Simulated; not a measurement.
**ZnSnN2 (wurtzite-type ZnSnN2, cations shuffled on the ordered cell's sites): relaxing cell and atoms and single point**

Aim: for ZnSnN2 (wurtzite-type ZnSnN2, cations shuffled on the ordered cell's sites), 2 runs in a chain (relaxing cell and atoms and single point).

Method: DFT PBEsol, scalar-relativistic, plane waves, PAW, and further levels as typed in the inputs.

1 further run of the same task is left out (for a known fault of the program).

### Step 1. Starting point

Symmetry: P1, No. 1, triclinic system. The conventional cell has a = 5.481 Å, b = 6.737 Å, c = 11.709 Å, α = 90.00°, β = 90.00°, γ = 90.00°. Around Zn (site symmetry 1) lie 4 N at 2.05 to 2.07 Å. Around Zn (site symmetry 1) lie 4 N at 2.06 to 2.08 Å. Only part of the 32 independent sites is listed.

Coordinates:

```xyz
32
Lattice="11.7085 0.0000 0.0000 0.0000 6.7375 0.0000 0.0000 0.0000 5.4806" Properties=species:S:1:pos:R:3 pbc="T T T"
Zn    3.4134    5.8949    5.4741
Zn    2.4409    0.8426    2.7338
Zn    5.3368    5.8957    2.7363
Zn    0.5175    0.8418    5.4766
Zn   11.2223    2.5262    2.7338
Zn    6.3405    4.2113    5.4741
Zn    8.2639    4.2105    2.7363
Zn   11.1910    5.8957    2.7363
Sn    5.3680    2.5262    2.7338
Sn    0.4863    4.2113    5.4741
Sn    3.4447    2.5270    5.4766
Sn    2.4096    4.2105    2.7363
Sn    9.2677    5.8949    5.4741
Sn    8.2951    0.8426    2.7338
Sn    9.2989    2.5270    5.4766
Sn    6.3718    0.8418    5.4766
N     3.4095    2.5223    2.0736
N     2.4448    4.2152    4.8139
N     5.3719    5.8910    4.8139
N     0.4824    0.8464    2.0736
N     3.3938    5.9006    2.0473
N     2.4605    0.8369    4.7876
N     5.3876    2.5318    4.7876
N     0.4667    4.2056    2.0473
N     9.2638    2.5223    2.0736
N     8.2990    4.2152    4.8139
N    11.2262    5.8910    4.8139
N     6.3366    0.8464    2.0736
N     9.2481    5.9006    2.0473
N     8.3147    0.8369    4.7876
N    11.2419    2.5318    4.7876
N     6.3210    4.2056    2.0473
```

### Step 2. Relaxing cell and atoms: ZnSnN2 (wurtzite-type ZnSnN2, cations shuffled on the ordered cell's sites), no spin

input.yaml

```yaml
crystal:
  lattice:
    - [11.7085462, 0.0, 0.0]
    - [0.0, 6.7374542, 0.0]
    - [0.0, 0.0, 5.48058331]
  atoms:
    - { symbol: Zn, position: [0.29153131, 0.87494525, 0.99881237] }
    - { symbol: Zn, position: [0.20846869, 0.12505475, 0.49881237] }
    - { symbol: Zn, position: [0.45579979, 0.87506264, 0.4992746] }
    - { symbol: Zn, position: [0.04420021, 0.12493736, 0.9992746] }
    - { symbol: Zn, position: [0.95846869, 0.37494525, 0.49881237] }
    - { symbol: Zn, position: [0.54153131, 0.62505475, 0.99881237] }
    - { symbol: Zn, position: [0.70579979, 0.62493736, 0.4992746] }
    - { symbol: Zn, position: [0.95579979, 0.87506264, 0.4992746] }
    - { symbol: Sn, position: [0.45846869, 0.37494525, 0.49881237] }
    - { symbol: Sn, position: [0.04153131, 0.62505475, 0.99881237] }
    - { symbol: Sn, position: [0.29420021, 0.37506264, 0.9992746] }
    - { symbol: Sn, position: [0.20579979, 0.62493736, 0.4992746] }
    - { symbol: Sn, position: [0.79153131, 0.87494525, 0.99881237] }
    - { symbol: Sn, position: [0.70846869, 0.12505475, 0.49881237] }
    - { symbol: Sn, position: [0.79420021, 0.37506264, 0.9992746] }
    - { symbol: Sn, position: [0.54420021, 0.12493736, 0.9992746] }
    - { symbol: "N", position: [0.291197975, 0.37436694, 0.37835473] }
    - { symbol: "N", position: [0.208802025, 0.62563306, 0.87835473] }
    - { symbol: "N", position: [0.458802025, 0.87436694, 0.87835473] }
    - { symbol: "N", position: [0.041197975, 0.12563306, 0.37835473] }
    - { symbol: "N", position: [0.28985791, 0.87578583, 0.37355931] }
    - { symbol: "N", position: [0.21014209, 0.12421417, 0.87355931] }
    - { symbol: "N", position: [0.46014209, 0.37578583, 0.87355931] }
    - { symbol: "N", position: [0.03985791, 0.62421417, 0.37355931] }
    - { symbol: "N", position: [0.791197975, 0.37436694, 0.37835473] }
    - { symbol: "N", position: [0.708802025, 0.62563306, 0.87835473] }
    - { symbol: "N", position: [0.958802025, 0.87436694, 0.87835473] }
    - { symbol: "N", position: [0.541197975, 0.12563306, 0.37835473] }
    - { symbol: "N", position: [0.78985791, 0.87578583, 0.37355931] }
    - { symbol: "N", position: [0.71014209, 0.12421417, 0.87355931] }
    - { symbol: "N", position: [0.96014209, 0.37578583, 0.87355931] }
    - { symbol: "N", position: [0.53985791, 0.62421417, 0.37355931] }
scf:
  occupations: { method: gaussian, width: 0.05 }
output:
  forces: true
  stress: true
  eigenvalues: true
  write_density: true
  write_potential: true
  elf: true
  volumetric_format: npy
kpoints:
  mp_grid: { grid: [2, 3, 4] }
hamiltonian:
  xc: pbesol
relax:
  f_tol: 0.003
  max_steps: 80
  cell: { stress_tol: 0.03 }
```

Launch:

```bash
dft run input.yaml --threads 8 --pin off --max-ram 32768MiB --backend cpu --events-out ev --progress --plain --runs-dir out
```

What it wrote:

```text
Warning: RAYON_NUM_THREADS=8 ignored (pool sized by the plan → 8); use --threads N
Engine: dft, x86_64-unknown-linux-gnu
Pseudopotentials: kind: paw
Pseudopotential: Zn, paw, valence charge 12, recommended cutoff 420 eV (normal), Zn.paw
Pseudopotential: Sn, paw, valence charge 14, recommended cutoff 420 eV (normal), Sn.paw
Pseudopotential: N, paw, valence charge 5, recommended cutoff 420 eV (normal), N.paw
Functional definition: PBEsol
  exchange = pbesol_x
  correlation = pbesol_c
Crystal: 32 atoms, lattice volume = 432.340 Å³
Basis set: ecut = 420 eV, 8467 PW (Γ), exchange–correlation on 160×96×80 points (8 copies of the dense FFT grid, shifted against one another)
Bands: 176, of which v1, the nominal top of the filled ones, is band 144 counted from 1 (143 counted from 0)
Symmetry: 1 space group operations
Space group: P1 (ITA 1), of the structure as read, at distance tolerance 7.6e-5 Å
k-points: 14 of 24 (time reversal used)
Non-local potential: Zn, projectors of the file, l = 0: 2, l = 1: 2, l = 2: 3, l = 3: 1
Non-local potential: Sn, projectors of the file, l = 0: 2, l = 1: 2, l = 2: 2, l = 3: 2
Non-local potential: N, projectors of the file, l = 0: 2, l = 1: 2, l = 2: 1
PAW form: soft (Blöchl's): semilocal exchange-correlation on the pseudo side does not see the compensation charge
PAW frozen core: Zn, regenerated for the run's functional, and the local potential with it (the file was generated under x = pbe(κ = 0.804, μ = 0.2195149727645171), c = pbe(β = 0.06672455060314922))
PAW frozen core: Sn, regenerated for the run's functional, and the local potential with it (the file was generated under x = pbe(κ = 0.804, μ = 0.2195149727645171), c = pbe(β = 0.06672455060314922))
PAW frozen core: N, regenerated for the run's functional, and the local potential with it (the file was generated under x = pbe(κ = 0.804, μ = 0.2195149727645171), c = pbe(β = 0.06672455060314922))
PAW one-centre angular grid: Zn, 590 points (default); XC on 64 Gauss nodes
PAW one-centre angular grid: Sn, 590 points (default); XC on 64 Gauss nodes
PAW one-centre angular grid: N, 110 points (default); XC on 64 Gauss nodes
Initial density: superposition of atomic densities (neutral atoms: chi_scale 0, normalization atom), corrected by the library's trained network
Initial wavefunctions: pseudopotential atomic-orbital guess
Functional: x = pbesol(κ = 0.804, μ = 0.12345679012345678), c = pbesol(β = 0.046)
SCF iter   1: F=—  HF=-79897.990898 eV  |F-HF|=—  |Δ(HF+E_count)|=         —  Δρ=1.33e-2  dr2=1.03e0  ethr=1.77e-3  ⟨swp⟩=6.0  Hψ=10438  notcnv=0  defer=139
preconditioner: auto → Resta (q_TF=auto, 2.550 Å⁻¹)  ε∞=5.1  [insulator: Δε(μ)=0.080 eV  Ē_g=14.961 eV  σ=0.050 eV  W_gap=0.73  n_scr=128 (ndim 8)  ℏωp=30.3 eV  f_vac=0.008  D(μ)=1.44/eV (n_scr^D=2)  ε∞_Penn≈5.1]
SCF iter   2: F=—  HF=-79897.792958 eV  |F-HF|=—  |Δ(HF+E_count)|=   1.98e-1  Δρ=5.12e-3  dr2=2.06e-1  ethr=3.56e-4  ⟨swp⟩=2.0  Hψ=2930  notcnv=0  defer=359
SCF iter   3: F=—  HF=-79897.756695 eV  |F-HF|=—  |Δ(HF+E_count)|=   3.63e-2  Δρ=1.55e-3  dr2=8.43e-3  ethr=7.15e-5  ⟨swp⟩=2.1  Hψ=3577  notcnv=0  defer=359
SCF iter   4: F=—  HF=-79897.755188 eV  |F-HF|=—  |Δ(HF+E_count)|=   1.51e-3  Δρ=7.49e-4  dr2=2.21e-3  ethr=2.93e-6  ⟨swp⟩=2.0  Hψ=3296  notcnv=0  defer=359
SCF iter   5: F=—  HF=-79897.754492 eV  |F-HF|=—  |Δ(HF+E_count)|=   6.95e-4  Δρ=2.25e-4  dr2=2.44e-4  ethr=7.66e-7  ⟨swp⟩=2.0  Hψ=3352  notcnv=0  defer=359
SCF iter   6: F=—  HF=-79897.754487 eV  |F-HF|=—  |Δ(HF+E_count)|=   5.02e-6  Δρ=1.17e-4  dr2=5.23e-5  ethr=8.48e-8  ⟨swp⟩=2.0  Hψ=3548  notcnv=0  defer=359
SCF iter   7: F=—  HF=-79897.754364 eV  |F-HF|=—  |Δ(HF+E_count)|=   1.23e-4  Δρ=3.07e-5  dr2=3.08e-6  ethr=1.82e-8  ⟨swp⟩=2.0  Hψ=3576  notcnv=0  defer=359
SCF iter   8: F=—  HF=-79897.754364 eV  |F-HF|=—  |Δ(HF+E_count)|=   1.55e-7  Δρ=1.33e-5  dr2=5.06e-7  ethr=1.07e-9  ⟨swp⟩=2.0  Hψ=3493  notcnv=0  defer=359
SCF iter   9: F=-79897.754364 eV  HF=-79897.754364 eV  |F-HF|=1.03e-8  |Δ(HF+E_count)|=   1.68e-7  Δρ=3.17e-6  dr2=5.03e-8  ethr=3.47e-11  ⟨swp⟩=16.4  Hψ=21349  notcnv=0
SCF 1 converged in 9 iterations: F = -79897.754364 eV  dr2 = 5.03e-8
relax step   1: F+E_penalty+E_count = -79897.75436402 eV  Δ(F+E_penalty+E_count) = +0.000e0 eV  max|allowed force component| = 2.652e0 eV/Å  Δτ_max = 0.0000 Å  P = +0.980 GPa  Ω = 432.340 Å³  (9 SCF iters, dr2 threshold 1.00e-7 eV, accepted)
[... from here on, the SCF cycles and remarks between the steps are left out, and one step in 2 is shown ...]
relax step   2: F+E_penalty+E_count = -79899.22627011 eV  Δ(F+E_penalty+E_count) = -1.472e0 eV  max|allowed force component| = 6.808e-1 eV/Å  Δτ_max = 0.1848 Å  P = -0.788 GPa  Ω = 434.680 Å³  energy of the carried Pulay correction = -7.232e-3 eV  (9 SCF iters, dr2 threshold 3.20e-6 eV, accepted)
relax step   4: F+E_penalty+E_count = -79899.47453031 eV  Δ(F+E_penalty+E_count) = -2.394e-2 eV  max|allowed force component| = 1.573e-1 eV/Å  Δτ_max = 0.0824 Å  P = +0.143 GPa  Ω = 432.549 Å³  energy of the carried Pulay correction = -6.476e-4 eV  (6 SCF iters, dr2 threshold 3.20e-6 eV, accepted)
relax step   6: F+E_penalty+E_count = -79899.49300559 eV  Δ(F+E_penalty+E_count) = -1.830e-3 eV  max|allowed force component| = 2.040e-2 eV/Å  Δτ_max = 0.0117 Å  P = -0.030 GPa  Ω = 432.902 Å³  energy of the carried Pulay correction = -1.740e-3 eV  (6 SCF iters, dr2 threshold 6.16e-7 eV, accepted)
relax step   8: F+E_penalty+E_count = -79899.49341086 eV  Δ(F+E_penalty+E_count) = +5.509e-5 eV  max|allowed force component| = 3.001e-4 eV/Å  Δτ_max = 0.0004 Å  P = -0.000 GPa  Ω = 432.804 Å³  energy of the carried Pulay correction = -1.435e-3 eV  (6 SCF iters, accepted)
relax step   9: F+E_penalty+E_count = -79899.49496099 eV  Δ(F+E_penalty+E_count) = -1.550e-3 eV  max|allowed force component| = 3.007e-4 eV/Å  Δτ_max = 0.0000 Å  P = -0.002 GPa  Ω = 432.804 Å³  stress off target by 2.25e-2 GPa  SCF on the basis re-selected at this cell (its energy is not comparable with the rows above)  (9 SCF iters)
[... 1 line left out ...]
SCF converged after 9 iterations
Free energy (F): -79899.494961 eV
Harris-Foulkes:  -79899.494961 eV  (|F-HF|=1.46e-11)
Internal energy: -79899.493192 eV  (E = F + TS)
E sigma→0 (E₀):  -79899.494077 eV
Entropy (-TS):   -0.001769 eV (-0.055 meV/atom)
Fermi energy:    10.363871 eV
--- Per-component energies (eV) ---
  E_band       = -57.008686
  E_kinetic    = 4617.198899
  E_local      = -22720.667621  (includes V_loc(G=0)·N_el)
  E_nonlocal   = 5436.357566
  E_hartree    = 10697.151240
  E_xc         = -5054.073485
  E_vxc        = -2392.947548  (∫ρ·V_xc dr)
  E_paw        = -48857.157035  (= ΣΔE_a)
  E_vpaw       = -6391.251001  (= ΣTr[D̂ρ^β])
  E_aug_tail   = -0.001472  (compensation charges beyond the density's cutoff)
  E_ewald      = -24027.408423
  E_core_change = 9.107139  (= ΣΔE_core)
  E_smearing   = -0.001769  (= −TS)
  E_closure    = -0.000000  (closes the sum)
  Σ components = -79899.494961   (vs F -79899.494961, Δ=0.00e0)
--- Forces (eV/Å), atoms counted from 1 ---
  atom   1  Zn    -0.00015594    -0.00020640    -0.00003091
  atom   2  Zn    -0.00006231    -0.00006889    -0.00020086
  atom   3  Zn    -0.00009900     0.00010889     0.00003818
  atom   4  Zn    -0.00007492     0.00004082     0.00004679
  atom   5  Zn     0.00010702     0.00008026    -0.00003147
  atom   6  Zn    -0.00016835    -0.00014638     0.00001623
  atom   7  Zn     0.00015411    -0.00006624    -0.00004146
  atom   8  Zn     0.00027285    -0.00016741    -0.00012011
  atom   9  Sn    -0.00029035     0.00021854    -0.00007788
  atom  10  Sn     0.00008001    -0.00005407    -0.00002848
  atom  11  Sn     0.00030069    -0.00009475     0.00011061
  atom  12  Sn     0.00013276     0.00020187    -0.00013486
  atom  13  Sn     0.00014943     0.00005954     0.00006230
  atom  14  Sn    -0.00019077     0.00018905    -0.00008038
  atom  15  Sn     0.00020957    -0.00011627     0.00002760
  atom  16  Sn     0.00026446    -0.00020623     0.00000165
  atom  17  N     -0.00003607     0.00003029     0.00015771
  atom  18  N     -0.00003826     0.00018819     0.00003174
  atom  19  N     -0.00007008     0.00004276    -0.00003601
  atom  20  N     -0.00007659    -0.00003190     0.00016404
  atom  21  N     -0.00007418    -0.00008669    -0.00017488
  atom  22  N      0.00008443     0.00006171    -0.00002282
  atom  23  N     -0.00010650     0.00015420     0.00001130
  atom  24  N     -0.00026868     0.00005352     0.00015582
  atom  25  N     -0.00020757     0.00017139    -0.00003984
  atom  26  N     -0.00005285     0.00001621    -0.00002883
  atom  27  N      0.00010711     0.00003381    -0.00007226
  atom  28  N      0.00004192    -0.00006085     0.00006406
  atom  29  N     -0.00016254    -0.00018180     0.00004851
  atom  30  N      0.00018818    -0.00005185    -0.00001650
  atom  31  N      0.00003724    -0.00001394     0.00027185
  atom  32  N      0.00000489    -0.00009727    -0.00007082
  max |Σ_I F_I| component: 2.92e-7 eV/Å
--- Stress (GPa, compression-positive) ---
       -0.017411      -0.012001      -0.001596
       -0.012001       0.006099       0.002087
       -0.001596       0.002087       0.004378
  P = ⅓ Tr σ = -0.0023 GPa (-0.023 kbar)
--- Band table (eV; the first three rows and the last of 14) ---
[... 4 lines left out ...]
--- Relaxed structure (8 steps of the walk, 8 accepted, 1 SCFs on fresh bases) ---
  F+E_penalty+E_count = -79899.49496099 eV   max|allowed force component| = 3.007e-4 eV/Å   (the final SCF, on the basis selected at the relaxed cell)
  cell:  # Å, volume = 432.8036 Å³
    - [11.68106825419814, -0.014482906730868756, -0.00156567324891363]
    - [-0.008333905774066123, 6.757975001818978, 0.0016188053950018644]
    - [-0.000732866619846409, 0.0013168175347277576, 5.482674041544869]
  atoms:
    - { symbol: Zn, position: [0.29320487116114546, 0.8836440993803518, 1.0057282444085256] }
    - { symbol: Zn, position: [0.19705326181259875, 0.11321140557962572, 0.5014390763928972] }
    - { symbol: Zn, position: [0.4520706073078311, 0.8648300232614717, 0.5048409555774198] }
    - { symbol: Zn, position: [0.046853889045567594, 0.12264316411155562, 1.015263952097835] }
    - { symbol: Zn, position: [0.968163188388757, 0.36240636964987716, 0.4977110842060865] }
    - { symbol: Zn, position: [0.5404295417929518, 0.633035324637962, 1.0129710172107984] }
    - { symbol: Zn, position: [0.7046118545532362, 0.6261833742730405, 0.5015975743826424] }
    - { symbol: Zn, position: [0.9662179002099728, 0.8909871138345401, 0.4935543744169417] }
    - { symbol: Sn, position: [0.46101831251095354, 0.39220869843821593, 0.49400369384893444] }
    - { symbol: Sn, position: [0.03964960742711744, 0.6270185962776277, 0.999607842504893] }
    - { symbol: Sn, position: [0.2826928141613904, 0.35785216794569963, 0.9941257814024983] }
    - { symbol: Sn, position: [0.20847291226617487, 0.6452091956870498, 0.4874623700650663] }
    - { symbol: Sn, position: [0.7970111132772414, 0.8636707019484122, 1.0013705030956326] }
    - { symbol: Sn, position: [0.7140043427250001, 0.12477994085576495, 0.48663422307249216] }
    - { symbol: Sn, position: [0.7975305941059981, 0.3839778418026972, 1.0045355192968732] }
    - { symbol: Sn, position: [0.5310069403531755, 0.10689056136829306, 0.9964690102707084] }
    - { symbol: N, position: [0.2910088109183448, 0.3780791189464003, 0.3778910751342111] }
    - { symbol: N, position: [0.20915537737961756, 0.6247062631340586, 0.8737493085161554] }
    - { symbol: N, position: [0.4564542633884338, 0.8616169271121689, 0.8715459152871947] }
    - { symbol: N, position: [0.041005820411932674, 0.12708142715890547, 0.37151188254258627] }
    - { symbol: N, position: [0.2946776012479078, 0.8869849164377588, 0.37196258909930136] }
    - { symbol: N, position: [0.2056124211921288, 0.11342473381673164, 0.8685706435433225] }
    - { symbol: N, position: [0.45791105386995506, 0.37389793861700915, 0.8798863238046983] }
    - { symbol: N, position: [0.0394715253595817, 0.6260582949106841, 0.37854762628041627] }
    - { symbol: N, position: [0.7933523691701279, 0.38093510151536286, 0.38294278751302746] }
    - { symbol: N, position: [0.7049995405129613, 0.6225726861158073, 0.8751850673180382] }
    - { symbol: N, position: [0.9598830563408022, 0.8788979261552433, 0.8676172994800669] }
    - { symbol: N, position: [0.5411422043040899, 0.12696438219759992, 0.37974435270074575] }
    - { symbol: N, position: [0.7919809654173037, 0.8698127394421226, 0.37983899939103477] }
    - { symbol: N, position: [0.7080297092118075, 0.12422205321104231, 0.8758703591364077] }
    - { symbol: N, position: [0.9604594764030377, 0.3717732182153018, 0.870668548525909] }
    - { symbol: N, position: [0.5448640537728534, 0.6344236939616192, 0.3771600794766377] }
```

It took 2.7 min on 8 threads of Intel Xeon Platinum 8375C at 2.90GHz (Ice Lake), shared host; peak memory 3.4 GiB.

Step by step:

```
step  E - E(step 1) (eV/cell)  largest force component (eV/Å)  pressure (GPa)  volume (Å³)
   1                   0.0000                          2.6518            0.98       432.34
   2                  -1.4719                          0.6808           -0.79       434.68
   3                  -1.6962                          0.3262           -0.05       432.33
   4                  -1.7202                          0.1573            0.14       432.55
   5                  -1.7368                          0.0993            0.05       432.67
   6                  -1.7386                          0.0204           -0.03       432.90
   7                  -1.7391                          0.0042            0.00       432.78
   8                  -1.7390                          0.0003            0.00       432.80
   9                  -1.7406                          0.0003            0.00       432.80
```

Step 1 is the start. Step 9 repeats the geometry before it on a plane-wave basis chosen anew for that cell, so its energy need not be comparable with the rows above.

|  | before | after | change |
| --- | --- | --- | --- |
| a (Å) | 11.709 | 11.681 | -0.2 % |
| b (Å) | 6.737 | 6.758 | +0.3 % |
| c (Å) | 5.481 | 5.483 | 0.0 % |
| α (°) | 90.00 | 89.97 | 0.0 % |
| β (°) | 90.00 | 90.02 | 0.0 % |
| γ (°) | 90.00 | 90.14 | +0.2 % |
| volume (Å³/atom) | 13.51 | 13.53 | +0.1 % |
| shortest distance (Å) | 2.048 | 1.934 | -5.6 % |
| space group (0.01 Å) | P1 | P1 | same |

Density in a lattice plane of the grid's cell (edges 11.68 and 5.48 Å, at 0.107 of the third edge), which holds Zn and Sn and N.

Ten even steps from '0' (0.03 e/Å³) to '9' (32.86 e/Å³):
```
000001000000010001000000
000000000000000000000000
000000000000000000000000
000000000000000000000000
000039000000000014200000
010000000000010001000000
000000000000000000000000
000000000000000000000000
010000000000010000000000
091000000000240000000000
```
Columns run along the first of these edges and rows up along the second, over one cell in 24 and 10 even steps from the bottom left corner. Atoms in the plane (fractional): Zn at (0.20, 0.50), Zn at (0.05, 0.02), Sn at (0.71, 0.49), Sn at (0.53, 1.00), N at (0.04, 0.37), N at (0.21, 0.87), N at (0.54, 0.38), N at (0.71, 0.88).

ELF in the same plane.

Ten even steps from ' ' (0.00) to '@' (0.80):
```
......**@@--@@##::  ..--::..::**@@--@@##..    ..
......##@@%%@@**..    ::::--::**@@%%@@**        
      ::++**++--              ::++**++::        
::--::::..  ::..      ..::--::::::..::::..  ....
%%@@%%::    ......  ..++@@@@@@--..    --..  ..++
@@--@@==..  ....    ..##@@--@@++::  ::::..  ::##
@@%%@@**::......      **@@%%@@**::----::    ..**
++++==::              ::==++++::......        --
..  ....::--::....  ..--::..::::::::::..    ..::
      ::@@@@%%==::..::--    ..--@@@@@@==..  ..::
```
Columns run along the first of these edges and rows up along the second, over one cell in 24 and 10 even steps from the bottom left corner. Atoms in the plane (fractional): Zn at (0.20, 0.50), Zn at (0.05, 0.02), Sn at (0.71, 0.49), Sn at (0.53, 1.00), N at (0.04, 0.37), N at (0.21, 0.87), N at (0.54, 0.38), N at (0.71, 0.88).

Both are smooth fields of the valence electrons: close to the nuclei they are not physical.

Maxima of ELF outside the ion cores: 0.88 in the shell around N, 0.7 Å from N; 0.87 on the N–Zn line, 0.7 Å from N.

(Part 1 of 2 ends here.)
